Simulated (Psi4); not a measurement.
# A workflow on AlNH2ClF (SMILES [NH2][Al]([F])[Cl])

Wanted: a structure relaxation (singlet AlNH2ClF, PBE0/def2-SVPD), then the energy (doublet AlNH2ClF+, UPBE0/def2-SVPD), then a geometry optimisation (doublet AlNH2ClF+, UPBE0/def2-SVPD), then the energy (doublet AlNH2ClF−, UPBE0/def2-SVPD), then a structure relaxation (doublet AlNH2ClF−, UPBE0/def2-SVPD) of AlClFH2N. 

The calculation is run with Psi4 1.11.

**1. Starting point**

The species is AlNH2ClF (6 atoms), meant as a singlet with charge 0. SMILES: `[NH2][Al]([F])[Cl]`. The coordinates come from a PBE0-D4/def2-TZVP relaxation. The run starts from this shape.

Bond lengths: N1–Al2 1.746 Å, Al2–F3 1.641 Å, Al2–Cl4 2.079 Å, N1–H5 1.006 Å, N1–H6 1.006 Å. Angles: N1–Al2–F3 119.8°, N1–Al2–Cl4 121.2°, F3–Al2–Cl4 119.0°, Al2–N1–H5 124.6°, Al2–N1–H6 124.3°, H5–N1–H6 111.1°.

**2. A structure relaxation at PBE0/def2-SVPD (density fitting) (run 1)**

Input file run.py:

```python
import psi4

psi4.set_memory('1600 MB')
psi4.set_num_threads(1)
psi4.core.set_output_file('psi4.out', False)

geom = psi4.geometry("""
0 1
N     -0.21221624     1.85684489    -0.04875493
Al     0.28818323    -1.39669658     0.17442172
F      1.96871668    -2.54262650     2.51541444
Cl    -1.21150342    -3.87280472    -2.48234424
H      0.46543954     3.13977996     1.18070088
H     -1.21906232     2.69474945    -1.42655425
units bohr
symmetry c1
""")

psi4.set_options(dict(basis='def2-SVPD'))

result = psi4.optimize("PBE0")
print(f'PBE0 energy: {result:.10f} Eh')
print(geom.to_string(dtype='xyz', units='Angstrom'))
for k, v in sorted(psi4.core.scalar_variables().items()):
    print(f'{k:45s} {v:18.10f}')
```

Started as:

```sh
python run.py
```

psi4.out:

```text
[...]
  Running in c1 symmetry.
[...]
  Nuclear repulsion =  197.663466595602671
[...]
  Multiplicity = 1
[...]
  Nalpha       = 24
  Nbeta        = 24
[...]
    Number of basis functions: 110
[...]
   @DF-RKS iter   1:  -857.55386750978414   -3.26224e-01   8.00888e-03 DIIS/ADIIS
[...]
   @DF-RKS iter   6:  -857.87546561682336   -3.52429e-12   8.04729e-09 DIIS
[...]
    Orbital Energies [Eh]
    ---------------------
    Doubly Occupied:
       1A   -101.688621     2A    -56.210817     3A    -24.753601
       4A    -14.391530     5A     -9.538185     6A     -7.276023
       7A     -7.271917     8A     -7.271409     9A     -4.236017
      10A     -2.772149    11A     -2.768640    12A     -2.766152
      13A     -1.162286    14A     -0.864106    15A     -0.841645
      16A     -0.515609    17A     -0.498826    18A     -0.450592
      19A     -0.434055    20A     -0.433618    21A     -0.401883
      22A     -0.358142    23A     -0.351146    24A     -0.300484
[...]
  @DF-RKS Final Energy:  -857.87546561682336
   => Energetics <=
    Nuclear Repulsion Energy =            195.8042247539000300
    One-Electron Energy =               -1577.5749172644282226
    Two-Electron Energy =                 572.7951649440066149
    DFT Exchange-Correlation Energy =     -48.8999380503019339
    Empirical Dispersion Energy =           0.0000000000000000
    VV10 Nonlocal Energy =                  0.0000000000000000
    Total Energy =                       -857.8754656168233623
[...]
 Multipole Moments:
 ------------------------------------------------------------------------------------
     Multipole            Electronic (a.u.)      Nuclear  (a.u.)        Total (a.u.)
 ------------------------------------------------------------------------------------
 L = 1.  Multiply by 2.5417464519 to convert [e a0] to [Debye]
 Dipole X            :          0.7180839           -0.9246770           -0.2065931
 Dipole Y            :         -4.8281510            5.8161167            0.9879657
 Dipole Z            :          0.2949985           -0.4443709           -0.1493723
 Magnitude           :                                                    1.0203279
[...]
  -Total Gradient:
     Atom            X                  Y                   Z
    ------   -----------------  -----------------  -----------------
       1       -0.000037689216     0.000014302284    -0.000062734948
       2        0.000017861480    -0.000038230272     0.000043882342
       3       -0.000052742205    -0.000004122277    -0.000088926236
       4       -0.000068894199     0.000095552301    -0.000093576100
       5       -0.000001943293     0.000023409116     0.000003062132
       6       -0.000002871488     0.000068715106     0.000004532478
[...]
    Final optimized geometry and variables:
    Molecular point group: c1
    Full point group: C1
    Geometry (in Bohr), charge = 0, multiplicity = 1:
    N           -0.205057999251     3.838447151314     0.315973760316
    AL           0.296005406775     0.565685780791     0.537469380874
    F            2.004653890680    -0.600207082622     2.916499932481
    CL          -1.214069979854    -1.930108182420    -2.139657054624
    H            0.477048015382     5.126904494632     1.551617756844
    H           -1.217084699503     4.679869796412    -1.069236372808
[...]
```

The script printed:

```text
Some dependencies such as QCElemental have not yet finished migration to pydantic v2. If issues are encountered please downgrade pydantic or upgrade QCElemental as appropriate
	Previous geometry is closer to target in internal coordinates, so using that one.

	Best geometry has RMS(Delta(q)) = 1.96e-08

	Previous geometry is closer to target in internal coordinates, so using that one.

	Best geometry has RMS(Delta(q)) = 1.66e-08

Optimizer: Optimization complete!
PBE0 energy: -857.8754656168 Eh
6
0 1 AlClFH2N
N                    -0.108512020069     2.031218756836     0.167206113129
Al                    0.156639315501     0.299348023595     0.284416547791
F                     1.060817154229    -0.317615909807     1.543345299189
Cl                   -0.642458165497    -1.021369264264    -1.132257751957
H                     0.252442938136     2.713041019841     0.821080756593
H                    -0.644053486432     2.476480445164    -0.565815521309

CURRENT ENERGY                                   -857.8754656168
CURRENT REFERENCE ENERGY                         -857.8754656168
DD SOLVATION ENERGY                                 0.0000000000
DFT FUNCTIONAL TOTAL ENERGY                      -857.8754656168
DFT TOTAL ENERGY                                 -857.8754656168
DFT VV10 ENERGY                                     0.0000000000
DFT XC ENERGY                                     -48.8999380503
GRID ELECTRONS ALPHA                               23.9999785358
GRID ELECTRONS BETA                                23.9999785358
GRID ELECTRONS TOTAL                               47.9999570716
NUCLEAR REPULSION ENERGY                          195.8042247539
ONE-ELECTRON ENERGY                             -1577.5749172644
OPTIMIZATION ITERATIONS                             4.0000000000
PCM POLARIZATION ENERGY                             0.0000000000
PE ENERGY                                           0.0000000000
SCF ITERATION ENERGY                             -857.8754656168
SCF ITERATIONS                                      6.0000000000
SCF TOTAL ENERGY                                 -857.8754656168
TWO-ELECTRON ENERGY                               572.7951649440
XC GRID RADIAL POINTS                              75.0000000000
XC GRID SPHERICAL POINTS                          302.0000000000
XC GRID TOTAL POINTS                           131244.0000000000
```

Run time: 32 s. Hardware: 1 thread of AMD EPYC 7R43 (Zen 3), shared host; peak memory 0.65 GiB.

Steps, from the record of the run:

```
step  energy from the first frame kept (eV)  largest force (eV/Å)
   0                                 0.0000                0.8645
   1                                -0.0155                0.2149
   2                                -0.0164                0.0277
   3                                -0.0164                0.0077
```

After the run. Bond lengths: N1–Al2 1.756 Å, Al2–F3 1.668 Å, Al2–Cl4 2.095 Å, N1–H5 1.011 Å, N1–H6 1.011 Å. Angles: N1–Al2–F3 119.8°, N1–Al2–Cl4 121.3°, F3–Al2–Cl4 118.9°, Al2–N1–H5 124.6°, Al2–N1–H6 124.2°, H5–N1–H6 111.2°.

**3. The doublet cation: a single-point energy at UPBE0/def2-SVPD (density fitting) (run 2)**

Input file job.py:

```python
import psi4

psi4.set_memory(1600000000)
psi4.set_num_threads(1)
psi4.core.set_output_file('output.dat', False)

mol = psi4.geometry("""
1 2
N     -0.21452549     1.88380561    -0.04744913
Al     0.28653917    -1.38895437     0.17404756
F      1.99518607    -2.55484736     2.55307669
Cl    -1.22353719    -3.88474968    -2.50308020
H      0.46758060     3.17226435     1.18819554
H     -1.22655131     2.72522885    -1.43265996
units bohr
symmetry c1
""")

psi4.set_options(dict(basis='def2-SVPD', reference='uks'))

E = psi4.energy('pbe0')
print(f'pbe0 energy: {E:.10f} Eh')
for k, v in sorted(psi4.core.scalar_variables().items()):
    print(f'{k:45s} {v:18.10f}')
```

Started as:

```sh
python job.py
```

output.dat:

```text
[...]
  Running in c1 symmetry.
[...]
  Nuclear repulsion =  195.804225720462114
[...]
  Multiplicity = 2
[...]
  Nalpha       = 24
  Nbeta        = 23
[...]
    Number of basis functions: 110
[...]
   @DF-UKS iter   1:  -857.09283426832371    1.02170e-01   7.88416e-03 DIIS/ADIIS
[...]
   @DF-UKS iter  12:  -857.48665281705587   -3.14176e-07   6.58854e-07 DIIS
[...]
   @S^2 Observed:                7.569230997E-01
[...]
    Orbital Energies [Eh]
    ---------------------
    Alpha Occupied:
       1A   -101.898189     2A    -56.453569     3A    -24.943086
       4A    -14.765220     5A     -9.746124     6A     -7.483636
       7A     -7.482271     8A     -7.478131     9A     -4.477944
      10A     -3.014231    11A     -3.009863    12A     -3.008758
      13A     -1.348690    14A     -1.224736    15A     -1.045435
      16A     -0.845211    17A     -0.795579    18A     -0.696167
      19A     -0.666052    20A     -0.623545    21A     -0.616265
      22A     -0.603725    23A     -0.557920    24A     -0.545674
    Alpha Virtual:
      25A     -0.242812    26A     -0.214573    27A     -0.167528
[...]
  @DF-UKS Final Energy:  -857.48665281705587
   => Energetics <=
    Nuclear Repulsion Energy =            195.8042257204621137
    One-Electron Energy =               -1566.2542146585442424
    Two-Electron Energy =                 561.6233764534008515
    DFT Exchange-Correlation Energy =     -48.6600403323744359
    Empirical Dispersion Energy =           0.0000000000000000
    VV10 Nonlocal Energy =                  0.0000000000000000
    Total Energy =                       -857.4866528170558695
[...]
 Multipole Moments:
 ------------------------------------------------------------------------------------
     Multipole            Electronic (a.u.)      Nuclear  (a.u.)        Total (a.u.)
 ------------------------------------------------------------------------------------
 L = 1.  Multiply by 2.5417464519 to convert [e a0] to [Debye]
 Dipole X            :          0.4391131           -0.9246770           -0.4855639
 Dipole Y            :         -2.5289503            5.8161166            3.2871663
 Dipole Z            :          0.2494457           -0.4443710           -0.1949254
 Magnitude           :                                                    3.3285478
[...]
```

Standard output:

```text
pbe0 energy: -857.4866528171 Eh
CURRENT ENERGY                                   -857.4866528171
CURRENT REFERENCE ENERGY                         -857.4866528171
DD SOLVATION ENERGY                                 0.0000000000
DFT FUNCTIONAL TOTAL ENERGY                      -857.4866528171
DFT TOTAL ENERGY                                 -857.4866528171
DFT VV10 ENERGY                                     0.0000000000
DFT XC ENERGY                                     -48.6600403324
GRID ELECTRONS ALPHA                               23.9999797558
GRID ELECTRONS BETA                                22.9999789303
GRID ELECTRONS TOTAL                               46.9999586861
NUCLEAR REPULSION ENERGY                          195.8042257205
ONE-ELECTRON ENERGY                             -1566.2542146585
PCM POLARIZATION ENERGY                             0.0000000000
PE ENERGY                                           0.0000000000
SCF ITERATION ENERGY                             -857.4866528171
SCF ITERATIONS                                     12.0000000000
SCF TOTAL ENERGY                                 -857.4866528171
TWO-ELECTRON ENERGY                               561.6233764534
XC GRID RADIAL POINTS                              75.0000000000
XC GRID SPHERICAL POINTS                          302.0000000000
XC GRID TOTAL POINTS                           131244.0000000000
```

It took 14 s on 1 thread of AMD EPYC 7R43 (Zen 3), shared host; peak memory 0.59 GiB.

**4. The doublet cation: a geometry optimisation at UPBE0/def2-SVPD (density fitting) (run 3)**

Input file input.in:

```
memory 1.6 GB

molecule mol {
  1 2
  N     -0.21452549     1.88380561    -0.04744913
  Al     0.28653917    -1.38895437     0.17404756
  F      1.99518607    -2.55484736     2.55307669
  Cl    -1.22353719    -3.88474968    -2.50308020
  H      0.46758060     3.17226435     1.18819554
  H     -1.22655131     2.72522885    -1.43265996
  units au
  symmetry c1
}

set basis def2-SVPD
set reference uks
set geom_maxiter 50

optimize("pbe0")
print_variables()
```

Started as:

```sh
psi4 -i input.in -o input.out -n 1
```

input.out, shortened:

```text
[...]
  Running in c1 symmetry.
[...]
  Nuclear repulsion =  195.804225720462114
[...]
  Multiplicity = 2
[...]
  Nalpha       = 24
  Nbeta        = 23
[...]
    Number of basis functions: 110
[...]
   @DF-UKS iter   1:  -857.09283426832371    1.02170e-01   7.88416e-03 ADIIS/DIIS
[...]
   @DF-UKS iter   8:  -857.50533234778004   -3.18323e-12   3.47669e-09 DIIS
[...]
   @S^2 Observed:                7.540231543E-01
[...]
  @DF-UKS Final Energy:  -857.50533234778004
   => Energetics <=
    Nuclear Repulsion Energy =            193.9653852209760316
    One-Electron Energy =               -1562.6932457190350760
    Two-Electron Energy =                 559.8641751384749341
    DFT Exchange-Correlation Energy =     -48.6416469881959870
    Empirical Dispersion Energy =           0.0000000000000000
    VV10 Nonlocal Energy =                  0.0000000000000000
    Total Energy =                       -857.5053323477800404
[...]
 Multipole Moments:
 ------------------------------------------------------------------------------------
     Multipole            Electronic (a.u.)      Nuclear  (a.u.)        Total (a.u.)
 ------------------------------------------------------------------------------------
 L = 1.  Multiply by 2.5417464519 to convert [e a0] to [Debye]
 Dipole X            :          0.5622019           -0.9109397           -0.3487378
 Dipole Y            :         -3.0075259            5.7500797            2.7425538
 Dipole Z            :          0.3559647           -0.4343825           -0.0784177
 Magnitude           :                                                    2.7657493
[...]
  -Total Gradient:
     Atom            X                  Y                   Z
    ------   -----------------  -----------------  -----------------
       1       -0.000071072609     0.000041608067    -0.000097774150
       2       -0.000002625448    -0.000001509697    -0.000008373323
       3       -0.000029328945    -0.000009244433    -0.000044138761
       4       -0.000044071429     0.000039426207    -0.000058504777
       5       -0.000038791473     0.000008928326    -0.000057342804
       6       -0.000009559015     0.000039384015    -0.000008612632
[...]
    Final optimized geometry and variables:
    Molecular point group: c1
    Full point group: C1
    Geometry (in Bohr), charge = 1, multiplicity = 2:
    N           -0.181244085692     3.795549138398     0.344878640050
[...]
```

On the terminal:

```text
Optimizer: Optimization complete!
```

Wall time 2.6 min (1 thread of AMD EPYC 7R43 (Zen 3), shared host); peak memory 0.69 GiB.

The path in brief:

```
step  energy from the first frame kept (eV)  largest force (eV/Å)
   0                                 0.0000                4.7134
   1                                -0.3189                2.2779
   2                                -0.4594                0.4659
   3                                -0.4907                0.2409
   4                                -0.5046                0.1747
   5                                -0.5075                0.1117
   6                                -0.5080                0.0320
   7                                -0.5081                0.0086
   8                                -0.5082                0.0068
   9                                -0.5083                0.0066
```

After the run. Bond lengths: N1–Al2 1.951 Å, Al2–F3 1.638 Å, Al2–Cl4 2.036 Å, N1–H5 1.030 Å, N1–H6 1.029 Å. Angles: N1–Al2–F3 105.1°, N1–Al2–Cl4 112.8°, F3–Al2–Cl4 142.0°, Al2–N1–H5 123.4°, Al2–N1–H6 125.4°, H5–N1–H6 111.3°.

**5. The doublet anion: the energy at UPBE0/def2-SVPD (density fitting) (run 4)**

Input file alclfh2n.dat:

```
memory 1.6 GB

molecule m {
  -1 2
  N     -0.21452549     1.88380561    -0.04744913
  Al     0.28653917    -1.38895437     0.17404756
  F      1.99518607    -2.55484736     2.55307669
  Cl    -1.22353719    -3.88474968    -2.50308020
  H      0.46758060     3.17226435     1.18819554
  H     -1.22655131     2.72522885    -1.43265996
  units bohr
  symmetry c1
}

set {
  basis     def2-SVPD
  reference uks
}

e_tot, wfn = energy('pbe0', return_wfn=True)
```

Started as:

```sh
psi4 -n 1 alclfh2n.dat alclfh2n.out
```

alclfh2n.out:

```text
[...]
  Running in c1 symmetry.
[...]
  Nuclear repulsion =  195.804225720462114
[...]
  Multiplicity = 2
[...]
  Nalpha       = 25
  Nbeta        = 24
[...]
    Number of basis functions: 110
[...]
   @DF-UKS iter   1:  -857.42617509056072   -2.31171e-01   8.77290e-03 DIIS/ADIIS
[...]
   @DF-UKS iter  10:  -857.86629738767817   -6.37280e-08   6.72366e-07 DIIS
[...]
   @S^2 Observed:                7.516668047E-01
[...]
    Orbital Energies [Eh]
    ---------------------
    Alpha Occupied:
       1A   -101.520869     2A    -56.022919     3A    -24.580268
       4A    -14.217522     5A     -9.371641     6A     -7.108987
       7A     -7.105285     8A     -7.104919     9A     -4.048485
      10A     -2.583043    11A     -2.581493    12A     -2.578936
      13A     -0.990375    14A     -0.695424    15A     -0.678015
      16A     -0.347960    17A     -0.329096    18A     -0.280179
      19A     -0.266040    20A     -0.262184    21A     -0.236435
      22A     -0.195941    23A     -0.190579    24A     -0.129573
      25A      0.055352
    Alpha Virtual:
[...]
  @DF-UKS Final Energy:  -857.86629738767817
   => Energetics <=
    Nuclear Repulsion Energy =            195.8042257204621137
    One-Electron Energy =               -1585.8337688100734795
    Two-Electron Energy =                 581.1716293999070331
    DFT Exchange-Correlation Energy =     -49.0083836979739260
    Empirical Dispersion Energy =           0.0000000000000000
    VV10 Nonlocal Energy =                  0.0000000000000000
    Total Energy =                       -857.8662973876781734
[...]
 Multipole Moments:
 ------------------------------------------------------------------------------------
     Multipole            Electronic (a.u.)      Nuclear  (a.u.)        Total (a.u.)
 ------------------------------------------------------------------------------------
 L = 1.  Multiply by 2.5417464519 to convert [e a0] to [Debye]
 Dipole X            :          0.5924321           -0.9246770           -0.3322448
 Dipole Y            :         -5.8279858            5.8161166           -0.0118691
 Dipole Z            :         -0.0586862           -0.4443710           -0.5030572
 Magnitude           :                                                    0.6029876
[...]
```

It took 14 s on 1 thread of AMD EPYC 7R43 (Zen 3), shared host; peak memory 0.6 GiB.

[end of part 1 of 2]
